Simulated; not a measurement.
**Al2ClF: from a guess to a relaxed structure**

Aim: relax a trial structure of Al2ClF and see where it ends.

Program: an electronic-structure code. Level of theory: DFT PBE, scalar-relativistic, plane waves, PAW. These are calculated values, not measurements.

### Step 1. The system as given

It takes space group R-3m (No. 166, trigonal). Conventional cell: a = 3.406 Å, b = 3.406 Å, c = 17.293 Å, α = 90.00°, β = 90.00°, γ = 120.00°. Al (site symmetry 3m) has 3 F at 2.32 Å and 3 Cl at 2.57 Å as nearest neighbours. Cl (site symmetry -3m) has 6 Al at 2.57 Å as nearest neighbours. Around F (site symmetry -3m) lie 6 Al at 2.32 Å.

Coordinates:

```cif
data_structure
_symmetry_space_group_name_H-M 'R-3m:H'
_symmetry_Int_Tables_number 166
_cell_length_a 3.4064
_cell_length_b 3.4064
_cell_length_c 17.2928
_cell_angle_alpha 90.000
_cell_angle_beta 90.000
_cell_angle_gamma 120.000
_cell_volume 173.77
loop_
_atom_site_label
_atom_site_type_symbol
_atom_site_symmetry_multiplicity
_atom_site_Wyckoff_symbol
_atom_site_fract_x
_atom_site_fract_y
_atom_site_fract_z
_atom_site_occupancy
Al1 Al 6 c 0.00000 0.00000 0.23750 1
Cl1 Cl 3 a 0.00000 0.00000 0.00000 1
F1 F 3 b 0.33333 0.66667 0.16667 1
```

A structure generator made this guess: species swapped into a database cell of LiAlO2 (R-3m, No. 166), with Cl on the Li sites, F on the Al sites and Al on the O sites. The dimensions are guesses.

### Step 2. A first look at the guess

The input, input.yaml:

```yaml
crystal:
  lattice:
    - [1.70318292, 0.98333312, 5.76425108]
    - [-1.70318292, 0.98333312, 5.76425108]
    - [0.0, -1.96666623, 5.76425108]
  atoms:
    - { symbol: Al, position: [0.2375, 0.2375, 0.2375] }
    - { symbol: Al, position: [0.7625, 0.7625, 0.7625] }
    - { symbol: Cl, position: [0.0, 0.0, 0.0] }
    - { symbol: F, position: [0.5, 0.5, 0.5] }
basis:
  ecutwfc: 420
kpoints:
  mp_grid: { grid: [6, 6, 6] }
hamiltonian:
  xc: pbe
scf:
  occupations: { method: gaussian, width: 0.1 }
  lower_state_search: "off"
output:
  forces: true
  stress: true
  eigenvalues: true
```

Started as:

```
dft run input.yaml --threads 1 --pin off --max-ram 2560MiB --backend cpu --events-out ev --progress --plain --runs-dir out
```

The program printed, cut to the lines that bear on the results:

```text
[...]
SCF converged after 6 iterations
Free energy (F): -2961.023314 eV
[...]
E sigma→0 (E₀):  -2961.020877 eV
Entropy (-TS):   -0.004874 eV (-1.218 meV/atom)
Fermi energy:    9.795567 eV
[...]
--- Forces (eV/Å), atoms counted from 1 ---
  atom   1  Al     0.00000000    -0.00000000    -0.81123434
  atom   2  Al     0.00000000     0.00000000     0.81123434
  atom   3  Cl    -0.00000000    -0.00000000     0.00000000
  atom   4  F     -0.00000000     0.00000000    -0.00000000
[...]
--- Stress (GPa, compression-positive) ---
       23.331313       0.000000       0.000000
        0.000000      23.331313       0.000000
        0.000000       0.000000      28.626168
  P = ⅓ Tr σ = 25.0963 GPa (250.963 kbar)
--- Band table (eV; the first three rows and the last of 32) ---
  k-point 0: bands = ["-17.0940", "-10.0356", "-1.0584", "1.5519", "1.5519", "2.2902", "3.6809", "3.7409", "3.7409", "9.4646", "11.1331", "13.0763", "13.0763", "14.6707"]
[...]
```

Run time: 1.1 s. Hardware: 1 thread of Intel Xeon Platinum 8488C (Sapphire Rapids), shared host; peak memory 0.38 GiB.

Read-out: pressure 25.1 GPa, largest force 0.81 eV/Å, gap on this mesh none (metal). A guess like this is first relaxed loosely on the coarse mesh.

### Step 3. Spin check on a coarse mesh

input.yaml: that of step 2 with these lines changed.

```diff
@@ -9,3 +9,3 @@
     - { symbol: Cl, position: [0.0, 0.0, 0.0] }
-    - { symbol: F, position: [0.5, 0.5, 0.5] }
+    - { symbol: F, position: [0.5, 0.5, 0.5], spin: 1.0 }
 basis:
@@ -23 +23,4 @@
   eigenvalues: true
+  populations: true
+magnetization:
+  spin_polarized: true
```

Started as:

```
dft run input.yaml --threads 1 --pin off --max-ram 2560MiB --backend cpu --events-out ev --progress --plain --runs-dir out
```

The program printed, cut to the lines that bear on the results:

```text
[...]
SCF converged after 15 iterations
Magnetization: 0.0000 μB (10.0000 up, 10.0000 down)
Absolute magnetization: 0.0000 μB (∫|ρ↑−ρ↓|, with the PAW one-centre terms)
Spin contamination: 0.0000 ħ² per cell (⟨S²⟩ above its minimum at these occupations)
[...]
--- Band table (eV; the first three rows and the last of 64) ---
  k-point 0 ↑: bands = ["-17.0940", "-10.0356", "-1.0584", "1.5519", "1.5519", "2.2902", "3.6809", "3.7409", "3.7409", "9.4646", "11.1331", "13.0763", "13.0763", "14.6707", "15.3748"]
[...]
--- Löwdin populations: 4 sites ---
  site symbol       q [e]    m [muB]
     0     Al      2.7429     0.0000
     1     Al      2.7429     0.0000
     2     Cl      6.9358    -0.0000
     3      F      7.4064     0.0000
  spilling = 0.008603 (of n_electrons = 20.000000)
```

Wall time 4 s (1 thread of Intel Xeon Platinum 8488C (Sapphire Rapids), shared host); peak memory 0.39 GiB.

By site:

| atom | Löwdin electrons |
| --- | --- |
| Al1 | 2.74 |
| Al2 | 2.74 |
| Cl3 | 6.94 |
| F4 | 7.41 |

The Löwdin counts miss 0.17 of the 20 electrons, which the atomic orbitals do not span, so they are no charges.

The same cell is solved with trial moments on F. The largest site moment that stays is 0.00 μB and the cell's total 0.00 μB. The workflow keeps spin only above 0.25 μB on a site, so the next run goes without spin.

### Step 4. Coarse relaxation

input.yaml: that of step 3 with these lines changed.

```diff
@@ -9,3 +9,3 @@
     - { symbol: Cl, position: [0.0, 0.0, 0.0] }
-    - { symbol: F, position: [0.5, 0.5, 0.5], spin: 1.0 }
+    - { symbol: F, position: [0.5, 0.5, 0.5] }
 basis:
@@ -23,4 +23,6 @@
   eigenvalues: true
-  populations: true
-magnetization:
-  spin_polarized: true
+relax:
+  adjacent_minimum: "off"
+  f_tol: 0.04
+  max_steps: 70
+  cell: { stress_tol: 0.4 }
```

Started as:

```
dft run input.yaml --threads 1 --pin off --max-ram 2560MiB --backend cpu --events-out ev --progress --plain --runs-dir out
```

The program printed:

```text
Warning: RAYON_NUM_THREADS=1 ignored (pool sized by the plan → 1); use --threads N
basis.fft_grid_basis auto: the FFT boxes are laid along the combinations [[1, 0, -1], [0, 1, -1], [0, 0, 1]] of the cell's own vectors, 3.406, 3.406 and 6.091 Å long. The dense box has 24×24×45 points. Along the cell's own vectors, as sized, it would have 45×45×45, 3.52 times as many. Of the 12 symmetry operations that the crystal satisfies within crystal.symmetry.tolerance (time reversal apart; of a slab, those that keep its plane) the dense box along the cell's own vectors carries 12, and the one as laid loses 8 of those. basis.fft_grid_basis: typed keeps the cell's own vectors: state it where this run's energies or levels are differenced outside the engine with another run's, or held beside a run that keeps those vectors.
Engine: dft, x86_64-unknown-linux-gnu
Pseudopotentials: kind: paw
Pseudopotential: Al, paw, valence charge 3, recommended cutoff 420 eV (normal), Al.paw
Pseudopotential: Cl, paw, valence charge 7, recommended cutoff 420 eV (normal), Cl.paw
Pseudopotential: F, paw, valence charge 7, recommended cutoff 420 eV (normal), F.paw
Functional definition: PBE
  parameter kappa = 0.804
  parameter beta = 0.06672455060314922
  exchange = pbe_x(kappa = kappa, mu = beta*pi^2/3)
  correlation = pbe_c(beta = beta)
Crystal: 4 atoms, lattice volume = 57.924 Å³
Basis set: ecut = 420 eV, 1129 PW (Γ), FFT grids on a1−a3, a2−a3, a3, exchange–correlation on 48×48×90 points (8 copies of the dense FFT grid, shifted against one another)
Bands: 14, of which v1, the nominal top of the filled ones, is band 10 counted from 1 (9 counted from 0)
Symmetry: 12 space group operations
Space group: R-3m (ITA 166), of the structure as read, at distance tolerance 3.9e-5 Å
k-points: 32 of 216
Non-local potential: Al, projectors of the file, l = 0: 2, l = 1: 2, l = 2: 1
Non-local potential: Cl, projectors of the file, l = 0: 2, l = 1: 2, l = 2: 2
Non-local potential: F, projectors of the file, l = 0: 2, l = 1: 2, l = 2: 1
PAW form: soft (Blöchl's): semilocal exchange-correlation on the pseudo side does not see the compensation charge
PAW one-centre angular grid: Al, 110 points (default); XC on 64 Gauss nodes
PAW one-centre angular grid: Cl, 110 points (default); XC on 64 Gauss nodes
PAW one-centre angular grid: F, 110 points (default); XC on 64 Gauss nodes
Initial density: superposition of atomic densities (neutral atoms: chi_scale 0, normalization atom), corrected by the library's trained network
Initial wavefunctions: pseudopotential atomic-orbital guess
Functional: x = pbe(κ = 0.804, μ = 0.2195149727645171), c = pbe(β = 0.06672455060314922)
SCF iter   1: F=—  HF=-2961.032779 eV  |F-HF|=—  |Δ(HF+E_count)|=         —  Δρ=5.31e-3  dr2=4.45e-2  ethr=1.77e-3  ⟨swp⟩=5.4  Hψ=2618  notcnv=0
preconditioner: auto → none  [insulator: Δε(μ)=0.314 eV  Ē_g=10.431 eV  σ=0.100 eV  W_gap=0.67  n_scr=16 (ndim 8)  ℏωp=20.7 eV  f_vac=0.000  D(μ)=1.02/eV (n_scr^D=2)  ε∞_Penn≈4.9]
SCF iter   2: F=—  HF=-2961.023670 eV  |F-HF|=—  |Δ(HF+E_count)|=   9.11e-3  Δρ=1.78e-3  dr2=4.00e-3  ethr=2.22e-4  ⟨swp⟩=1.4  Hψ=755  notcnv=0
SCF iter   3: F=—  HF=-2961.023117 eV  |F-HF|=—  |Δ(HF+E_count)|=   5.53e-4  Δρ=1.00e-3  dr2=2.64e-4  ethr=2.00e-5  ⟨swp⟩=1.9  Hψ=511  notcnv=0
SCF iter   4: F=—  HF=-2961.023335 eV  |F-HF|=—  |Δ(HF+E_count)|=   2.18e-4  Δρ=6.97e-5  dr2=2.81e-6  ethr=1.32e-6  ⟨swp⟩=2.7  Hψ=745  notcnv=0
SCF iter   5: F=—  HF=-2961.023314 eV  |F-HF|=—  |Δ(HF+E_count)|=   2.07e-5  Δρ=1.77e-5  dr2=1.39e-7  ethr=1.41e-8  ⟨swp⟩=2.0  Hψ=733  notcnv=0
SCF iter   6: F=-2961.023314 eV  HF=-2961.023314 eV  |F-HF|=6.15e-10  |Δ(HF+E_count)|=   1.66e-8  Δρ=3.18e-6  dr2=3.77e-9  ethr=5.00e-10  ⟨swp⟩=4.6  Hψ=1813  notcnv=0
SCF 1 converged in 6 iterations: F = -2961.023314 eV  dr2 = 3.77e-9
relax step   1: F+E_penalty+E_count = -2961.02331415 eV  Δ(F+E_penalty+E_count) = +0.000e0 eV  max|allowed force component| = 8.112e-1 eV/Å  Δτ_max = 0.0000 Å  P = +25.096 GPa  Ω = 57.924 Å³  (6 SCF iters, dr2 threshold 1.00e-7 eV, accepted)
Crystal: 4 atoms, lattice volume = 65.436 Å³
Basis set: ecut = 420 eV, 1251 PW (Γ), FFT grids on a1−a3, a2−a3, a3, exchange–correlation on 48×48×90 points (8 copies of the dense FFT grid, shifted against one another)
Initial density: handed on by an earlier stage of this run
Initial wavefunctions: those handed on with the density
iter 1 solved again at ethr=5.78e-4 eV; its pass at ethr=3.10e-3 eV (dr2=1.16e-1 eV) is discarded
SCF iter   1: F=—  HF=-2961.970904 eV  |F-HF|=—  |Δ(HF+E_count)|=         —  Δρ=1.03e-2  dr2=1.17e-1  ethr=5.78e-4  ⟨swp⟩=1.0  Hψ=3056  notcnv=0
preconditioner: auto → none  [insulator: Δε(μ)=0.260 eV  Ē_g=9.877 eV  σ=0.100 eV  W_gap=0.59  n_scr=16 (ndim 8)  ℏωp=19.5 eV  f_vac=0.000  D(μ)=0.77/eV (n_scr^D=2)  ε∞_Penn≈4.9]
SCF iter   2: F=—  HF=-2961.947003 eV  |F-HF|=—  |Δ(HF+E_count)|=   2.39e-2  Δρ=3.39e-3  dr2=8.66e-3  ethr=5.78e-4  ⟨swp⟩=2.3  Hψ=659  notcnv=0
SCF iter   3: F=—  HF=-2961.945252 eV  |F-HF|=—  |Δ(HF+E_count)|=   1.75e-3  Δρ=1.42e-3  dr2=1.64e-3  ethr=4.33e-5  ⟨swp⟩=1.3  Hψ=762  notcnv=0
SCF iter   4: F=—  HF=-2961.944986 eV  |F-HF|=—  |Δ(HF+E_count)|=   2.65e-4  Δρ=3.17e-4  dr2=9.78e-5  ethr=8.18e-6  ⟨swp⟩=2.2  Hψ=577  notcnv=0
SCF iter   5: F=—  HF=-2961.945007 eV  |F-HF|=—  |Δ(HF+E_count)|=   2.08e-5  Δρ=5.95e-5  dr2=1.25e-6  ethr=4.89e-7  ⟨swp⟩=2.2  Hψ=565  notcnv=0
SCF iter   6: F=-2961.945008 eV  HF=-2961.945008 eV  |F-HF|=1.51e-8  |Δ(HF+E_count)|=   1.19e-6  Δρ=1.01e-5  dr2=5.63e-8  ethr=2.00e-9  ⟨swp⟩=5.5  Hψ=2252  notcnv=0
SCF 2 converged in 6 iterations: F = -2961.945008 eV  dr2 = 5.63e-8
relax step   2: F+E_penalty+E_count = -2961.94500838 eV  Δ(F+E_penalty+E_count) = -9.217e-1 eV  max|allowed force component| = 2.928e-1 eV/Å  Δτ_max = 0.0417 Å  P = +13.263 GPa  Ω = 65.436 Å³  energy of the carried Pulay correction = -9.649e-3 eV  (6 SCF iters, dr2 threshold 4.00e-7 eV, accepted)
Crystal: 4 atoms, lattice volume = 74.451 Å³
Basis set: ecut = 420 eV, 1461 PW (Γ), FFT grids on a1−a3, a2−a3, a3, exchange–correlation on 48×48×90 points (8 copies of the dense FFT grid, shifted against one another)
iter 1 solved again at ethr=5.66e-4 eV; its pass at ethr=3.10e-3 eV (dr2=1.13e-1 eV) is discarded
SCF iter   1: F=—  HF=-2962.445210 eV  |F-HF|=—  |Δ(HF+E_count)|=         —  Δρ=9.47e-3  dr2=1.15e-1  ethr=5.66e-4  ⟨swp⟩=1.0  Hψ=3021  notcnv=0
preconditioner: auto → none  [insulator: Δε(μ)=0.244 eV  Ē_g=9.233 eV  σ=0.100 eV  W_gap=0.66  n_scr=16 (ndim 8)  ℏωp=18.3 eV  f_vac=0.000  D(μ)=0.29/eV (n_scr^D=0)  ε∞_Penn≈4.9]
SCF iter   2: F=—  HF=-2962.420161 eV  |F-HF|=—  |Δ(HF+E_count)|=   2.50e-2  Δρ=3.33e-3  dr2=9.46e-3  ethr=5.66e-4  ⟨swp⟩=2.3  Hψ=663  notcnv=0
SCF iter   3: F=—  HF=-2962.418000 eV  |F-HF|=—  |Δ(HF+E_count)|=   2.16e-3  Δρ=1.19e-3  dr2=1.26e-3  ethr=4.73e-5  ⟨swp⟩=1.6  Hψ=806  notcnv=0
SCF iter   4: F=—  HF=-2962.417765 eV  |F-HF|=—  |Δ(HF+E_count)|=   2.35e-4  Δρ=2.48e-4  dr2=9.73e-5  ethr=6.28e-6  ⟨swp⟩=2.8  Hψ=750  notcnv=0
SCF iter   5: F=—  HF=-2962.417773 eV  |F-HF|=—  |Δ(HF+E_count)|=   7.94e-6  Δρ=5.35e-5  dr2=1.24e-6  ethr=4.87e-7  ⟨swp⟩=2.0  Hψ=530  notcnv=0
SCF iter   6: F=-2962.417774 eV  HF=-2962.417774 eV  |F-HF|=6.38e-8  |Δ(HF+E_count)|=   1.31e-6  Δρ=1.43e-5  dr2=1.34e-7  ethr=2.00e-9  ⟨swp⟩=5.5  Hψ=2231  notcnv=0
SCF 3 converged in 6 iterations: F = -2962.417774 eV  dr2 = 1.34e-7
relax step   3: F+E_penalty+E_count = -2962.41777441 eV  Δ(F+E_penalty+E_count) = -4.728e-1 eV  max|allowed force component| = 1.760e-1 eV/Å  Δτ_max = 0.0213 Å  P = +4.061 GPa  Ω = 74.451 Å³  energy of the carried Pulay correction = -1.980e-2 eV  (6 SCF iters, dr2 threshold 4.00e-7 eV, accepted)
[... from here on, the SCF cycles and remarks between the steps are left out ...]
relax step   4: F+E_penalty+E_count = -2962.50647582 eV  Δ(F+E_penalty+E_count) = -8.870e-2 eV  max|allowed force component| = 1.153e-1 eV/Å  Δτ_max = 0.0421 Å  P = -0.269 GPa  Ω = 79.817 Å³  energy of the carried Pulay correction = -2.522e-2 eV  (6 SCF iters, dr2 threshold 4.00e-7 eV, accepted)
relax step   5: F+E_penalty+E_count = -2962.52769408 eV  Δ(F+E_penalty+E_count) = -2.122e-2 eV  max|allowed force component| = 6.055e-2 eV/Å  Δτ_max = 0.0443 Å  P = -1.159 GPa  Ω = 80.417 Å³  energy of the carried Pulay correction = -2.580e-2 eV  (6 SCF iters, dr2 threshold 4.00e-7 eV, accepted)
relax step   6: F+E_penalty+E_count = -2962.55332653 eV  Δ(F+E_penalty+E_count) = -2.563e-2 eV  max|allowed force component| = 2.167e-2 eV/Å  Δτ_max = 0.0630 Å  P = -1.164 GPa  Ω = 79.055 Å³  energy of the carried Pulay correction = -2.447e-2 eV  (6 SCF iters, dr2 threshold 4.00e-7 eV, accepted)
relax step   7: F+E_penalty+E_count = -2962.56205887 eV  Δ(F+E_penalty+E_count) = -8.732e-3 eV  max|allowed force component| = 6.707e-2 eV/Å  Δτ_max = 0.0271 Å  P = -0.175 GPa  Ω = 77.091 Å³  energy of the carried Pulay correction = -2.252e-2 eV  (6 SCF iters, dr2 threshold 4.00e-7 eV, accepted)
relax step   8: F+E_penalty+E_count = -2962.56328342 eV  Δ(F+E_penalty+E_count) = -1.225e-3 eV  max|allowed force component| = 3.440e-2 eV/Å  Δτ_max = 0.0263 Å  P = -0.007 GPa  Ω = 76.898 Å³  energy of the carried Pulay correction = -2.232e-2 eV  (6 SCF iters, dr2 threshold 2.81e-7 eV, accepted)
relax step   9: F+E_penalty+E_count = -2962.77948016 eV  Δ(F+E_penalty+E_count) = -2.162e-1 eV  max|allowed force component| = 1.808e-2 eV/Å  Δτ_max = 0.0000 Å  P = +3.212 GPa  Ω = 76.898 Å³  stress off target by 4.21e0 GPa  SCF on the basis re-selected at this cell (its energy is not comparable with the rows above)  (7 SCF iters)
relax step  10: F+E_penalty+E_count = -2962.85906173 eV  Δ(F+E_penalty+E_count) = -7.958e-2 eV  max|allowed force component| = 2.250e-2 eV/Å  Δτ_max = 0.0442 Å  P = +0.907 GPa  Ω = 79.825 Å³  energy of the carried Pulay correction = -3.935e-3 eV  (6 SCF iters, dr2 threshold 4.00e-7 eV, accepted)
relax step  11: F+E_penalty+E_count = -2962.86129560 eV  Δ(F+E_penalty+E_count) = -2.234e-3 eV  max|allowed force component| = 4.576e-3 eV/Å  Δτ_max = 0.0107 Å  P = -0.031 GPa  Ω = 81.871 Å³  energy of the carried Pulay correction = -7.344e-3 eV  (6 SCF iters, dr2 threshold 4.00e-7 eV, accepted)
Basis set: ecut = 420 eV, 1555 PW (Γ), FFT grids on a1−a3, a2−a3, a3, exchange–correlation on 60×60×80 points (8 copies of the dense FFT grid, shifted against one another)
iter 1 solved again at ethr=3.70e-7 eV; its pass at ethr=3.10e-3 eV (dr2=7.41e-5 eV) is discarded
SCF iter   1: F=—  HF=-2962.874413 eV  |F-HF|=—  |Δ(HF+E_count)|=         —  Δρ=7.00e-4  dr2=6.06e-5  ethr=3.70e-7  ⟨swp⟩=2.6  Hψ=3797  notcnv=0
preconditioner: auto → none  [insulator: Δε(μ)=0.213 eV  Ē_g=8.387 eV  σ=0.100 eV  W_gap=0.66  n_scr=14 (ndim 8)  ℏωp=17.4 eV  f_vac=0.000  D(μ)=0.15/eV (n_scr^D=0)  ε∞_Penn≈5.3]
SCF iter   2: F=—  HF=-2962.874534 eV  |F-HF|=—  |Δ(HF+E_count)|=   1.22e-4  Δρ=2.91e-4  dr2=8.69e-6  ethr=3.03e-7  ⟨swp⟩=2.1  Hψ=666  notcnv=0
SCF iter   3: F=—  HF=-2962.874585 eV  |F-HF|=—  |Δ(HF+E_count)|=   5.01e-5  Δρ=6.50e-5  dr2=6.17e-7  ethr=4.34e-8  ⟨swp⟩=2.7  Hψ=725  notcnv=0
SCF iter   4: F=—  HF=-2962.874585 eV  |F-HF|=—  |Δ(HF+E_count)|=   6.68e-7  Δρ=9.57e-6  dr2=8.73e-8  ethr=3.09e-9  ⟨swp⟩=2.0  Hψ=766  notcnv=0
SCF iter   5: F=—  HF=-2962.874585 eV  |F-HF|=—  |Δ(HF+E_count)|=   2.04e-8  Δρ=3.57e-6  dr2=3.08e-9  ethr=4.36e-10  ⟨swp⟩=2.3  Hψ=567  notcnv=0
SCF iter   6: F=-2962.874585 eV  HF=-2962.874585 eV  |F-HF|=1.77e-11  |Δ(HF+E_count)|=   5.95e-9  Δρ=4.24e-7  dr2=9.82e-11  ethr=1.28e-11  ⟨swp⟩=4.0  Hψ=1461  notcnv=0
SCF 12 converged in 6 iterations: F = -2962.874585 eV  dr2 = 9.82e-11
relax step  12: F+E_penalty+E_count = -2962.87458523 eV  Δ(F+E_penalty+E_count) = -1.329e-2 eV  max|allowed force component| = 4.410e-3 eV/Å  Δτ_max = 0.0000 Å  P = +0.104 GPa  Ω = 81.871 Å³  stress off target by 1.40e-1 GPa  SCF on the basis re-selected at this cell (its energy is not comparable with the rows above)  (6 SCF iters)
basis re-selected at this cell: Δ(F+E_penalty+E_count) = -1.329e-2 eV, ΔP = +0.136 GPa vs the last step (what re-selecting the basis moved, of the pressure what is left beyond the Pulay correction that the steps carried, after the strain that the cell walked since its last selection, with what the two solves' SCF thresholds leave and, on support functions, any second-order correction that the steps lacked; it is no measure of the basis error at this ecutwfc). The dense FFT grid was sized anew with the basis: this SCF ran on 30×30×40 points, the steps before it on 27×27×45, so part of this shift can come from that change (see relax.cell in the input reference). This SCF's stress stands 1.40e-1 GPa from its target on what of the cell is left free (relax.cell.stress_tol is 4.00e-1 GPa) and its largest allowed force component is 4.41e-3 eV/Å (relax.f_tol is 4.00e-2 eV/Å): within both
SCF converged after 6 iterations
Free energy (F): -2962.874585 eV
Harris-Foulkes:  -2962.874585 eV  (|F-HF|=1.77e-11)
Internal energy: -2962.873850 eV  (E = F + TS)
E sigma→0 (E₀):  -2962.874218 eV
Entropy (-TS):   -0.000735 eV (-0.184 meV/atom)
Fermi energy:    4.719224 eV
--- Per-component energies (eV) ---
  E_band       = -56.767010
  E_kinetic    = 401.706395
  E_local      = -1006.722879  (includes V_loc(G=0)·N_el)
  E_nonlocal   = 125.673017
  E_hartree    = 383.609569
  E_xc         = -261.756679
  E_vxc        = -275.814983  (∫ρ·V_xc dr)
  E_paw        = -1792.968104  (= ΣΔE_a)
  E_vpaw       = -68.829545  (= ΣTr[D̂ρ^β])
  E_aug_tail   = 0.002117  (compensation charges beyond the density's cutoff)
  E_ewald      = -812.417286
  E_smearing   = -0.000735  (= −TS)
  E_closure    = -0.000000  (closes the sum)
  Σ components = -2962.874585   (vs F -2962.874585, Δ=0.00e0)
--- Forces (eV/Å), atoms counted from 1 ---
  atom   1  Al     0.00000000     0.00000000     0.00440973
  atom   2  Al     0.00000000    -0.00000000    -0.00440973
  atom   3  Cl     0.00000000    -0.00000000    -0.00000000
  atom   4  F      0.00000000    -0.00000000    -0.00000000
  max |Σ_I F_I| component: 1.73e-18 eV/Å
--- Stress (GPa, compression-positive) ---
        0.139690       0.000000       0.000000
        0.000000       0.139690      -0.000000
        0.000000      -0.000000       0.033155
  P = ⅓ Tr σ = 0.1042 GPa (1.042 kbar)
--- Band table (eV; the first three rows and the last of 32) ---
  k-point 0: bands = ["-18.8256", "-11.4877", "-1.5544", "-0.7594", "-0.7594", "-0.7536", "0.5297", "0.7372", "0.7372", "5.2505", "5.5136", "6.7168", "6.7168", "10.5743"]
  k-point 1: bands = ["-18.8181", "-11.4475", "-1.6729", "-1.3317", "-0.8219", "-0.3020", "0.4132", "0.6456", "1.0600", "4.3589", "5.8253", "6.8967", "7.4927", "9.8532"]
  k-point 2: bands = ["-18.8031", "-11.3644", "-2.1865", "-0.9801", "-0.9401", "-0.8083", "0.1208", "0.4722", "2.2144", "3.4634", "6.5767", "7.0789", "7.1912", "8.4777"]
  k-point 31: bands = ["-18.8246", "-11.4833", "-2.1491", "-0.7532", "-0.7532", "-0.7448", "0.6873", "0.6873", "2.2117", "3.3042", "7.4577", "7.4577", "8.2268", "9.1204"]
--- Relaxed structure (10 steps of the walk, 10 accepted, 2 SCFs on fresh bases) ---
  F+E_penalty+E_count = -2962.87458523 eV   max|allowed force component| = 4.410e-3 eV/Å   (the final SCF, on the basis selected at the relaxed cell)
  cell:  # Å, volume = 81.8714 Å³
    - [2.0876374781757914, 1.205298061563113, 5.422897163828468]
    - [-2.0876374781757914, 1.205298061563113, 5.422897163828468]
    - [-1.9692562929897453e-33, -2.4105961184223212, 5.422897164873962]
  atoms:
    - { symbol: Al, position: [0.22199911464842845, 0.22199911464842845, 0.22199911464842847] }
    - { symbol: Al, position: [0.7780008853515712, 0.7780008853515712, 0.7780008853515713] }
    - { symbol: Cl, position: [-1.1034655937727076e-18, -1.1034655937726909e-18, -1.1034655961673783e-18] }
    - { symbol: F, position: [0.49999999999999983, 0.49999999999999983, 0.5000000000000001] }
```

Wall time 15 s (1 thread of Intel Xeon Platinum 8488C (Sapphire Rapids), shared host); peak memory 0.42 GiB.

Step by step:

```csv
step,E - E(step 1) (eV/cell),largest force component (eV/Å),pressure (GPa),volume (Å³)
1,0.0000,0.8112,25.10,57.92
2,-0.9217,0.2928,13.26,65.44
3,-1.3945,0.1760,4.06,74.45
4,-1.4832,0.1153,-0.27,79.82
5,-1.5044,0.0605,-1.16,80.42
6,-1.5300,0.0217,-1.16,79.05
7,-1.5387,0.0671,-0.18,77.09
8,-1.5400,0.0344,-0.01,76.90
9,-1.7562,0.0181,3.21,76.90
10,-1.8357,0.0225,0.91,79.83
11,-1.8380,0.0046,-0.03,81.87
12,-1.8513,0.0044,0.10,81.87
```

Step 1 is the start. Steps 9, 12 each repeat the geometry before them on a plane-wave basis chosen anew, so the energy can jump there without any move.

Lengths and angles in the start's conventional setting:

|  | before | after | change |
| --- | --- | --- | --- |
| a (Å) | 3.406 | 4.175 | +22.6 % |
| b (Å) | 3.406 | 4.175 | +22.6 % |
| c (Å) | 17.293 | 16.269 | -5.9 % |
| volume (Å³/atom) | 14.48 | 20.47 | +41.3 % |
| shortest distance (Å) | 2.317 | 2.573 | +11.1 % |
| space group (0.01 Å) | R-3m | R-3m | same |

The run keeps the 12 symmetry operations of the start, so it could not have lowered the symmetry.

[end of part 1 of 2]
